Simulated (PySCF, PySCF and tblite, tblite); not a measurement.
# C8H13F: conformers and averaged spectra, part 3 of 4

PySCF and tblite. Atoms count from 0. Earlier steps stand in the parts before.

## Step 12: Shieldings, conformer 4: wB97X-D/6-31G*

The job: settings as JSON, then the geometry in Å.

```
{"job": {"xc": "wB97X-D", "basis": "6-31G*", "kind": "nmr", "pop": false}, "charge": 0, "multiplicity": 1}
F     -3.291240     0.358009     0.173610
C     -2.293063    -0.584749     0.095117
C     -0.990705    -0.037207     0.676791
C      0.076612    -1.135946     0.724612
C      0.816240    -1.356343    -0.596599
C      1.917413    -0.362300    -0.828559
C      1.948578     0.903286    -0.441286
C      0.859906     1.672370     0.247629
C     -0.544303     1.193073    -0.117288
H     -2.191293    -0.839624    -0.964746
H     -2.648007    -1.457214     0.654170
H     -1.204722     0.274434     1.705884
H      0.815898    -0.885151     1.486729
H     -0.399663    -2.070964     1.030613
H      1.263051    -2.353635    -0.582154
H      0.112463    -1.340466    -1.433465
H      2.776318    -0.758186    -1.355583
H      2.841115     1.479597    -0.650450
H      0.998100     1.628918     1.332679
H      0.958963     2.721917    -0.040612
H     -1.261455     1.995314     0.068437
H     -0.570617     0.974251    -1.186376
```

The program printed:

```text
coarse grid: 17840 points
cycle   1  E = -412.3530937227  dE =  1.509e+00  |g| = 5.659e-01  |ddm| = 4.070e+00
cycle   2  E = -412.3666845871  dE = -1.359e-02  |g| = 5.743e-01  |ddm| = 8.480e-01
cycle   3  E = -412.4197237796  dE = -5.304e-02  |g| = 4.669e-02  |ddm| = 4.214e-01
cycle   4  E = -412.4201271722  dE = -4.034e-04  |g| = 2.326e-02  |ddm| = 6.441e-02
cycle   5  E = -412.4202582121  dE = -1.310e-04  |g| = 4.021e-03  |ddm| = 2.730e-02
cycle   6  E = -412.4202624234  dE = -4.211e-06  |g| = 8.152e-04  |ddm| = 5.827e-03
final grid: 171104 points
cycle   7  E = -412.3553008812  dE = -1.699e-04  |g| = 9.723e-03  |ddm| = 4.583e-02
cycle   8  E = -412.3553033109  dE = -2.430e-06  |g| = 1.027e-02  |ddm| = 1.621e-02
cycle   9  E = -412.3553213036  dE = -1.799e-05  |g| = 6.218e-04  |ddm| = 7.556e-03
cycle  10  E = -412.3553213883  dE = -8.468e-08  |g| = 3.771e-04  |ddm| = 9.877e-04
cycle  11  E = -412.3553214214  dE = -3.310e-08  |g| = 6.593e-05  |ddm| = 3.912e-04
cycle  12  E = -412.3553214225  dE = -1.141e-09  |g| = 1.030e-05  |ddm| = 1.015e-04
cycle  13  E = -412.3553214226  dE = -3.888e-11  |g| = 5.794e-06  |ddm| = 2.850e-05
converged SCF energy = -412.3553214226

GIAO shielding tensors (ppm)
atom      isotropic    diamagn.    paramagn.     s11        s22        s33       span
  0 F      430.390     469.596     -39.206    400.746    426.211    464.212     63.466
  1 C      110.823     244.410    -133.586     75.188    100.495    156.788     81.600
  2 C      157.531     240.458     -82.927    146.312    161.058    165.224     18.912
  3 C      168.329     245.513     -77.184    156.152    170.129    178.706     22.554
  4 C      171.975     246.463     -74.487    166.382    166.742    182.802     16.420
  5 C       70.702     250.333    -179.631    -27.748     75.861    163.993    191.741
  6 C       69.396     250.072    -180.677    -29.733     73.852    164.069    193.802
  7 C      169.601     245.853     -76.252    163.285    166.737    178.782     15.497
  8 C      166.293     245.684     -79.391    158.339    163.536    177.004     18.665
  9 H       27.914      30.153      -2.238     23.126     29.955     30.662      7.536
 10 H       27.874      29.343      -1.469     22.938     29.726     30.958      8.020
 11 H       30.254      30.799      -0.545     27.477     28.167     35.118      7.641
 12 H       30.326      31.834      -1.507     27.624     28.597     34.759      7.135
 13 H       31.152      31.467      -0.315     25.894     30.448     37.114     11.219
 14 H       30.629      30.176       0.452     24.999     29.539     37.348     12.350
 15 H       30.312      31.480      -1.168     26.557     29.904     34.474      7.917
 16 H       26.632      27.784      -1.152     24.051     27.572     28.274      4.222
 17 H       26.553      27.614      -1.060     24.069     27.421     28.170      4.101
 18 H       30.203      30.628      -0.425     27.017     28.555     35.037      8.020
 19 H       30.316      29.817       0.500     24.720     29.237     36.991     12.271
 20 H       30.211      30.987      -0.776     23.970     30.876     35.786     11.816
 21 H       30.677      32.612      -1.935     28.337     29.750     33.944      5.607
```

Wall time 29 s (1 thread of Intel Xeon Platinum 8488C, shared host); peak memory 0.81 GiB.

In short: HOMO -8.62 eV, LUMO 2.80 eV; dipole 1.54 D.

## Step 13: Single-point energy, conformer 4: PBE0/def2-SVP

The job, as its differences from that of step 12:

```diff
@@ -1,2 +1,2 @@
-{"job": {"xc": "wB97X-D", "basis": "6-31G*", "kind": "nmr", "pop": false}, "charge": 0, "multiplicity": 1}
+{"job": {"xc": "PBE0", "basis": "def2-SVP", "kind": "sp"}, "charge": 0, "multiplicity": 1}
 F     -3.291240     0.358009     0.173610
```

The program printed:

```text
coarse grid: 17840 points
cycle   1  E = -411.5917712199  dE =  1.027e+00  |g| = 5.573e-01  |ddm| = 4.785e+00
cycle   2  E = -411.5662487979  dE =  2.552e-02  |g| = 6.967e-01  |ddm| = 1.400e+00
cycle   3  E = -411.6600010653  dE = -9.375e-02  |g| = 5.675e-02  |ddm| = 8.019e-01
cycle   4  E = -411.6605139123  dE = -5.128e-04  |g| = 2.653e-02  |ddm| = 8.192e-02
cycle   5  E = -411.6606687583  dE = -1.548e-04  |g| = 7.684e-03  |ddm| = 3.737e-02
cycle   6  E = -411.6606813661  dE = -1.261e-05  |g| = 2.022e-03  |ddm| = 1.270e-02
cycle   7  E = -411.6606822731  dE = -9.069e-07  |g| = 6.099e-04  |ddm| = 2.595e-03
final grid: 171104 points
cycle   8  E = -411.7247716240  dE = -1.038e-04  |g| = 1.042e-02  |ddm| = 9.010e-02
cycle   9  E = -411.7247599097  dE =  1.171e-05  |g| = 1.294e-02  |ddm| = 2.674e-02
cycle  10  E = -411.7247994468  dE = -3.954e-05  |g| = 1.296e-03  |ddm| = 1.505e-02
cycle  11  E = -411.7247997673  dE = -3.204e-07  |g| = 3.392e-04  |ddm| = 2.164e-03
cycle  12  E = -411.7247997880  dE = -2.070e-08  |g| = 1.156e-04  |ddm| = 4.830e-04
cycle  13  E = -411.7247997906  dE = -2.678e-09  |g| = 5.218e-05  |ddm| = 1.829e-04
cycle  14  E = -411.7247997913  dE = -6.744e-10  |g| = 8.738e-06  |ddm| = 6.314e-05
converged SCF energy = -411.7247997913
```

Wall time 16 s (1 thread of Intel Xeon Platinum 8488C, shared host); peak memory 0.65 GiB.

This run: HOMO -6.97 eV, LUMO 0.65 eV; dipole 1.53 D.

## Step 14: Shieldings, conformer 5: wB97X-D/6-31G*

The job: settings as JSON, then the geometry in Å.

```
{"job": {"xc": "wB97X-D", "basis": "6-31G*", "kind": "nmr", "pop": false}, "charge": 0, "multiplicity": 1}
F      3.029700    -0.928043     0.329454
C      2.043918     0.005080     0.557891
C      1.092017     0.059695    -0.637136
C      0.281798    -1.237156    -0.773362
C     -0.750546    -1.510835     0.326656
C     -1.986109    -0.672914     0.187298
C     -1.990679     0.646384     0.283056
C     -0.756281     1.463416     0.526273
C      0.250429     1.340607    -0.624128
H      2.552329     0.964285     0.702289
H      1.552453    -0.294408     1.486943
H      1.737629     0.115626    -1.523857
H     -0.232677    -1.224342    -1.736881
H      0.996814    -2.063296    -0.790908
H     -1.024661    -2.565921     0.279789
H     -0.302458    -1.335409     1.307900
H     -2.909482    -1.200525    -0.006492
H     -2.915911     1.192416     0.164419
H     -1.036052     2.512994     0.629649
H     -0.283864     1.155721     1.461984
H     -0.294437     1.404379    -1.568704
H      0.935660     2.191631    -0.582983
```

The program printed:

```text
coarse grid: 17840 points
cycle   1  E = -412.3503477145  dE =  1.499e+00  |g| = 5.665e-01  |ddm| = 4.069e+00
cycle   2  E = -412.3642145602  dE = -1.387e-02  |g| = 5.741e-01  |ddm| = 8.328e-01
cycle   3  E = -412.4168984403  dE = -5.268e-02  |g| = 4.801e-02  |ddm| = 4.088e-01
cycle   4  E = -412.4173226088  dE = -4.242e-04  |g| = 2.370e-02  |ddm| = 6.517e-02
cycle   5  E = -412.4174598499  dE = -1.372e-04  |g| = 3.851e-03  |ddm| = 2.775e-02
cycle   6  E = -412.4174638865  dE = -4.037e-06  |g| = 7.821e-04  |ddm| = 5.893e-03
final grid: 171104 points
cycle   7  E = -412.3540950247  dE = -1.644e-04  |g| = 8.804e-03  |ddm| = 4.051e-02
cycle   8  E = -412.3540977854  dE = -2.761e-06  |g| = 9.200e-03  |ddm| = 1.439e-02
cycle   9  E = -412.3541124916  dE = -1.471e-05  |g| = 6.246e-04  |ddm| = 6.747e-03
cycle  10  E = -412.3541125785  dE = -8.699e-08  |g| = 3.607e-04  |ddm| = 9.377e-04
cycle  11  E = -412.3541126087  dE = -3.013e-08  |g| = 6.532e-05  |ddm| = 3.876e-04
cycle  12  E = -412.3541126099  dE = -1.180e-09  |g| = 1.134e-05  |ddm| = 1.023e-04
cycle  13  E = -412.3541126099  dE = -6.685e-11  |g| = 5.325e-06  |ddm| = 3.239e-05
converged SCF energy = -412.3541126099

GIAO shielding tensors (ppm)
atom      isotropic    diamagn.    paramagn.     s11        s22        s33       span
  0 F      434.853     468.805     -33.952    399.631    436.077    468.852     69.221
  1 C      115.071     245.131    -130.060     77.975     99.189    168.049     90.074
  2 C      157.564     238.471     -80.907    147.667    157.849    167.176     19.509
  3 C      170.575     243.068     -72.494    162.648    169.861    179.215     16.568
  4 C      173.549     246.891     -73.342    160.009    175.819    184.820     24.811
  5 C       67.368     252.029    -184.661    -39.484     75.368    166.221    205.705
  6 C       67.925     252.148    -184.223    -39.327     77.219    165.882    205.209
  7 C      172.206     247.205     -74.999    160.756    175.594    180.269     19.513
  8 C      167.500     243.760     -76.261    162.607    167.312    172.580      9.973
  9 H       27.843      29.647      -1.804     22.762     30.059     30.708      7.946
 10 H       27.196      30.802      -3.607     23.307     28.220     30.060      6.754
 11 H       30.163      29.937       0.226     26.744     28.281     35.465      8.722
 12 H       30.992      30.704       0.287     27.020     29.624     36.330      9.310
 13 H       30.456      30.326       0.131     25.457     29.977     35.934     10.478
 14 H       30.519      30.183       0.336     25.203     29.004     37.349     12.146
 15 H       29.774      31.902      -2.128     27.124     28.957     33.240      6.116
 16 H       26.307      28.462      -2.155     24.111     26.994     27.816      3.706
 17 H       26.367      28.515      -2.148     24.149     27.062     27.889      3.740
 18 H       30.686      30.311       0.374     25.446     29.177     37.433     11.987
 19 H       30.370      32.008      -1.638     27.324     30.168     33.617      6.293
 20 H       30.848      30.823       0.024     27.405     29.259     35.879      8.474
 21 H       30.916      30.837       0.078     26.121     30.042     36.584     10.463
```

Run time: 29 s. Hardware: 1 thread of Intel Xeon Platinum 8488C, shared host; peak memory 0.75 GiB.

Key values: HOMO -8.57 eV, LUMO 2.64 eV; dipole 1.53 D.

## Step 15: Single-point energy, conformer 5: PBE0/def2-SVP

The job, as its differences from that of step 14:

```diff
@@ -1,2 +1,2 @@
-{"job": {"xc": "wB97X-D", "basis": "6-31G*", "kind": "nmr", "pop": false}, "charge": 0, "multiplicity": 1}
+{"job": {"xc": "PBE0", "basis": "def2-SVP", "kind": "sp"}, "charge": 0, "multiplicity": 1}
 F      3.029700    -0.928043     0.329454
```

The program printed:

```text
coarse grid: 17840 points
cycle   1  E = -411.5918522158  dE =  1.018e+00  |g| = 5.566e-01  |ddm| = 4.751e+00
cycle   2  E = -411.5686220045  dE =  2.323e-02  |g| = 6.894e-01  |ddm| = 1.340e+00
cycle   3  E = -411.6598599386  dE = -9.124e-02  |g| = 5.720e-02  |ddm| = 7.494e-01
cycle   4  E = -411.6603664616  dE = -5.065e-04  |g| = 2.714e-02  |ddm| = 7.871e-02
cycle   5  E = -411.6605272753  dE = -1.608e-04  |g| = 7.668e-03  |ddm| = 3.732e-02
cycle   6  E = -411.6605399622  dE = -1.269e-05  |g| = 1.910e-03  |ddm| = 1.283e-02
cycle   7  E = -411.6605407645  dE = -8.023e-07  |g| = 6.152e-04  |ddm| = 2.422e-03
final grid: 171104 points
cycle   8  E = -411.7236261772  dE = -7.368e-05  |g| = 9.858e-03  |ddm| = 5.932e-02
cycle   9  E = -411.7236149683  dE =  1.121e-05  |g| = 1.226e-02  |ddm| = 2.443e-02
cycle  10  E = -411.7236514082  dE = -3.644e-05  |g| = 1.228e-03  |ddm| = 1.416e-02
cycle  11  E = -411.7236516974  dE = -2.892e-07  |g| = 3.221e-04  |ddm| = 1.970e-03
cycle  12  E = -411.7236517160  dE = -1.859e-08  |g| = 1.085e-04  |ddm| = 4.268e-04
cycle  13  E = -411.7236517184  dE = -2.389e-09  |g| = 4.980e-05  |ddm| = 1.662e-04
cycle  14  E = -411.7236517190  dE = -6.052e-10  |g| = 8.403e-06  |ddm| = 5.957e-05
converged SCF energy = -411.7236517190
```

Wall time 16 s (1 thread of Intel Xeon Platinum 8488C, shared host); peak memory 0.65 GiB.

In short: HOMO -6.95 eV, LUMO 0.49 eV; dipole 1.50 D.

## Step 16: Shieldings, conformer 6: wB97X-D/6-31G*

The job: settings as JSON, then the geometry in Å.

```
{"job": {"xc": "wB97X-D", "basis": "6-31G*", "kind": "nmr", "pop": false}, "charge": 0, "multiplicity": 1}
F     -1.827697    -0.874037     1.774825
C     -2.297352    -0.340915     0.598085
C     -1.161867     0.120066    -0.317270
C     -0.352242     1.219908     0.374069
C      0.901566     1.625511    -0.399663
C      2.067829     0.708243    -0.174268
C      2.028180    -0.584380     0.108608
C      0.813062    -1.459779     0.191448
C     -0.290687    -1.052624    -0.787169
H     -2.938363     0.501972     0.879177
H     -2.900808    -1.122264     0.123898
H     -1.653784     0.546505    -1.200468
H     -0.996711     2.094483     0.496981
H     -0.058311     0.885301     1.369719
H      0.673705     1.688362    -1.469019
H      1.199360     2.628034    -0.081699
H      3.034888     1.191300    -0.237001
H      2.964985    -1.097476     0.286108
H      1.119444    -2.482957    -0.040951
H      0.426312    -1.472167     1.212765
H      0.177896    -0.791256    -1.737940
H     -0.939814    -1.912441    -0.971082
```

The program printed:

```text
coarse grid: 17840 points
cycle   1  E = -412.3523285498  dE =  1.510e+00  |g| = 5.637e-01  |ddm| = 4.068e+00
cycle   2  E = -412.3642130187  dE = -1.188e-02  |g| = 5.801e-01  |ddm| = 8.557e-01
cycle   3  E = -412.4191380339  dE = -5.493e-02  |g| = 4.649e-02  |ddm| = 4.332e-01
cycle   4  E = -412.4195333979  dE = -3.954e-04  |g| = 2.286e-02  |ddm| = 6.387e-02
cycle   5  E = -412.4196588974  dE = -1.255e-04  |g| = 3.944e-03  |ddm| = 2.590e-02
cycle   6  E = -412.4196629257  dE = -4.028e-06  |g| = 7.585e-04  |ddm| = 5.917e-03
final grid: 171104 points
cycle   7  E = -412.3557094860  dE = -1.658e-04  |g| = 8.992e-03  |ddm| = 4.275e-02
cycle   8  E = -412.3557129299  dE = -3.444e-06  |g| = 9.275e-03  |ddm| = 1.529e-02
cycle   9  E = -412.3557278865  dE = -1.496e-05  |g| = 6.357e-04  |ddm| = 6.738e-03
cycle  10  E = -412.3557279677  dE = -8.120e-08  |g| = 4.165e-04  |ddm| = 9.784e-04
cycle  11  E = -412.3557280066  dE = -3.896e-08  |g| = 5.761e-05  |ddm| = 4.308e-04
cycle  12  E = -412.3557280076  dE = -9.422e-10  |g| = 1.052e-05  |ddm| = 9.559e-05
converged SCF energy = -412.3557280076

GIAO shielding tensors (ppm)
atom      isotropic    diamagn.    paramagn.     s11        s22        s33       span
  0 F      440.921     474.634     -33.713    404.381    449.489    468.894     64.513
  1 C      109.091     238.805    -129.713     79.623    103.058    144.593     64.970
  2 C      157.446     241.548     -84.102    148.785    160.039    163.513     14.729
  3 C      168.011     245.961     -77.950    150.193    172.018    181.822     31.629
  4 C      168.802     245.819     -77.017    162.377    165.613    178.417     16.040
  5 C       71.585     250.086    -178.501    -26.972     77.747    163.979    190.951
  6 C       69.357     250.452    -181.095    -30.012     74.340    163.742    193.754
  7 C      170.965     246.435     -75.469    165.731    166.527    180.638     14.908
  8 C      163.911     244.843     -80.932    149.607    168.600    173.525     23.919
  9 H       27.791      28.345      -0.554     23.290     27.884     32.198      8.908
 10 H       27.774      28.468      -0.694     23.531     27.879     31.913      8.381
 11 H       30.895      31.099      -0.203     27.951     28.662     36.073      8.121
 12 H       30.833      31.509      -0.676     25.051     30.176     37.272     12.221
 13 H       29.875      32.252      -2.378     27.293     29.841     32.490      5.197
 14 H       30.191      30.734      -0.543     27.206     28.549     34.816      7.609
 15 H       30.333      29.885       0.448     24.831     29.215     36.951     12.120
 16 H       26.646      27.705      -1.059     24.089     27.605     28.243      4.154
 17 H       26.594      27.820      -1.225     24.026     27.491     28.266      4.240
 18 H       30.529      30.222       0.307     24.969     29.448     37.170     12.201
 19 H       29.634      30.956      -1.322     25.334     30.136     33.430      8.095
 20 H       30.193      31.864      -1.671     27.681     28.496     34.403      6.722
 21 H       30.583      31.490      -0.907     25.869     29.487     36.394     10.525
```

Wall time 28 s (1 thread of Intel Xeon Platinum 8488C, shared host); peak memory 0.81 GiB.

In short: HOMO -8.47 eV, LUMO 2.95 eV; dipole 1.56 D.

## Step 17: Single-point energy, conformer 6: PBE0/def2-SVP

The job, as its differences from that of step 16:

```diff
@@ -1,2 +1,2 @@
-{"job": {"xc": "wB97X-D", "basis": "6-31G*", "kind": "nmr", "pop": false}, "charge": 0, "multiplicity": 1}
+{"job": {"xc": "PBE0", "basis": "def2-SVP", "kind": "sp"}, "charge": 0, "multiplicity": 1}
 F     -1.827697    -0.874037     1.774825
```

The program printed:

```text
coarse grid: 17840 points
cycle   1  E = -411.5933325246  dE =  1.028e+00  |g| = 5.549e-01  |ddm| = 4.778e+00
cycle   2  E = -411.5630830293  dE =  3.025e-02  |g| = 7.088e-01  |ddm| = 1.319e+00
cycle   3  E = -411.6617935455  dE = -9.871e-02  |g| = 5.728e-02  |ddm| = 7.703e-01
cycle   4  E = -411.6623207200  dE = -5.272e-04  |g| = 2.534e-02  |ddm| = 8.099e-02
cycle   5  E = -411.6624584910  dE = -1.378e-04  |g| = 7.976e-03  |ddm| = 3.397e-02
cycle   6  E = -411.6624719444  dE = -1.345e-05  |g| = 1.803e-03  |ddm| = 1.208e-02
cycle   7  E = -411.6624726681  dE = -7.237e-07  |g| = 5.863e-04  |ddm| = 2.346e-03
final grid: 171104 points
cycle   8  E = -411.7257644467  dE = -8.127e-05  |g| = 9.566e-03  |ddm| = 7.641e-02
cycle   9  E = -411.7257553495  dE =  9.097e-06  |g| = 1.160e-02  |ddm| = 2.381e-02
cycle  10  E = -411.7257885560  dE = -3.321e-05  |g| = 1.101e-03  |ddm| = 1.311e-02
cycle  11  E = -411.7257887834  dE = -2.274e-07  |g| = 3.357e-04  |ddm| = 1.696e-03
cycle  12  E = -411.7257888051  dE = -2.169e-08  |g| = 1.144e-04  |ddm| = 4.619e-04
cycle  13  E = -411.7257888079  dE = -2.806e-09  |g| = 4.802e-05  |ddm| = 1.669e-04
cycle  14  E = -411.7257888084  dE = -5.552e-10  |g| = 7.082e-06  |ddm| = 5.946e-05
converged SCF energy = -411.7257888084
```

It took 16 s on 1 thread of Intel Xeon Platinum 8488C, shared host; peak memory 0.66 GiB.

This run: HOMO -6.82 eV, LUMO 0.79 eV; dipole 1.64 D.

## Step 18: Shieldings, conformer 7: wB97X-D/6-31G*

The job: settings as JSON, then the geometry in Å.

```
{"job": {"xc": "wB97X-D", "basis": "6-31G*", "kind": "nmr", "pop": false}, "charge": 0, "multiplicity": 1}
F     -2.622277    -1.691447    -0.935224
C     -2.379523    -0.501234    -0.290794
C     -0.890810    -0.162300    -0.320286
C     -0.707230     1.275125     0.186986
C      0.714516     1.576810     0.675767
C      1.776012     1.106886    -0.274731
C      2.030306    -0.156238    -0.576461
C      1.321479    -1.386875    -0.093334
C     -0.080456    -1.180440     0.489581
H     -2.744633    -0.621710     0.734907
H     -2.971973     0.259884    -0.809672
H     -0.563397    -0.222041    -1.363034
H     -0.967066     1.967396    -0.616655
H     -1.399710     1.456466     1.013702
H      0.806746     2.653839     0.824726
H      0.872988     1.103180     1.646638
H      2.379821     1.880520    -0.729357
H      2.843828    -0.368886    -1.259475
H      1.241695    -2.067012    -0.947017
H      1.954463    -1.889076     0.646272
H     -0.594546    -2.143864     0.463597
H     -0.030646    -0.869598     1.533016
```

The program printed:

```text
coarse grid: 17840 points
cycle   1  E = -412.3502864624  dE =  1.502e+00  |g| = 5.660e-01  |ddm| = 4.074e+00
cycle   2  E = -412.3630177700  dE = -1.273e-02  |g| = 5.778e-01  |ddm| = 8.484e-01
cycle   3  E = -412.4167374381  dE = -5.372e-02  |g| = 4.614e-02  |ddm| = 4.243e-01
cycle   4  E = -412.4171387987  dE = -4.014e-04  |g| = 2.273e-02  |ddm| = 6.400e-02
cycle   5  E = -412.4172640449  dE = -1.252e-04  |g| = 4.064e-03  |ddm| = 2.702e-02
cycle   6  E = -412.4172683608  dE = -4.316e-06  |g| = 8.261e-04  |ddm| = 5.969e-03
final grid: 171104 points
cycle   7  E = -412.3536734759  dE = -1.759e-04  |g| = 9.073e-03  |ddm| = 4.559e-02
cycle   8  E = -412.3536766101  dE = -3.134e-06  |g| = 9.421e-03  |ddm| = 1.545e-02
cycle   9  E = -412.3536918004  dE = -1.519e-05  |g| = 6.135e-04  |ddm| = 6.999e-03
cycle  10  E = -412.3536918784  dE = -7.797e-08  |g| = 4.198e-04  |ddm| = 9.947e-04
cycle  11  E = -412.3536919188  dE = -4.038e-08  |g| = 5.068e-05  |ddm| = 4.027e-04
cycle  12  E = -412.3536919195  dE = -7.620e-10  |g| = 1.191e-05  |ddm| = 9.131e-05
converged SCF energy = -412.3536919195

GIAO shielding tensors (ppm)
atom      isotropic    diamagn.    paramagn.     s11        s22        s33       span
  0 F      428.636     470.804     -42.168    395.633    429.040    461.235     65.602
  1 C      112.670     243.398    -130.728     76.456    100.398    161.154     84.698
  2 C      159.337     241.683     -82.346    150.239    160.456    167.315     17.076
  3 C      168.231     245.112     -76.882    151.331    174.044    179.317     27.987
  4 C      172.752     246.121     -73.369    163.727    173.398    181.133     17.407
  5 C       75.325     251.634    -176.308    -25.683     85.604    166.054    191.738
  6 C       71.069     250.576    -179.508    -30.551     79.132    164.626    195.177
  7 C      165.858     244.328     -78.470    155.146    166.844    175.585     20.439
  8 C      171.340     246.171     -74.832    161.783    174.638    177.599     15.816
  9 H       28.243      29.694      -1.451     23.869     29.679     31.179      7.310
 10 H       27.973      29.018      -1.045     22.904     29.921     31.096      8.192
 11 H       30.091      32.053      -1.962     27.397     29.488     33.388      5.991
 12 H       30.687      31.169      -0.482     25.655     29.778     36.629     10.975
 13 H       31.559      31.534       0.025     26.520     31.552     36.605     10.086
 14 H       30.670      29.922       0.749     26.048     28.845     37.118     11.070
 15 H       29.789      31.560      -1.771     27.095     28.231     34.041      6.946
 16 H       26.638      28.408      -1.770     24.053     27.627     28.234      4.181
 17 H       26.820      28.151      -1.331     24.316     27.695     28.449      4.134
 18 H       30.237      30.178       0.059     25.169     29.672     35.870     10.701
 19 H       29.958      28.980       0.977     25.715     27.985     36.174     10.459
 20 H       30.510      31.302      -0.791     25.295     30.584     35.652     10.357
 21 H       30.729      32.732      -2.003     27.933     29.386     34.867      6.934
```

Wall time 28 s (1 thread of Intel Xeon Platinum 8488C, shared host); peak memory 0.81 GiB.

In short: HOMO -8.54 eV, LUMO 2.73 eV; dipole 1.55 D.

(Part 3 of 4 ends here.)
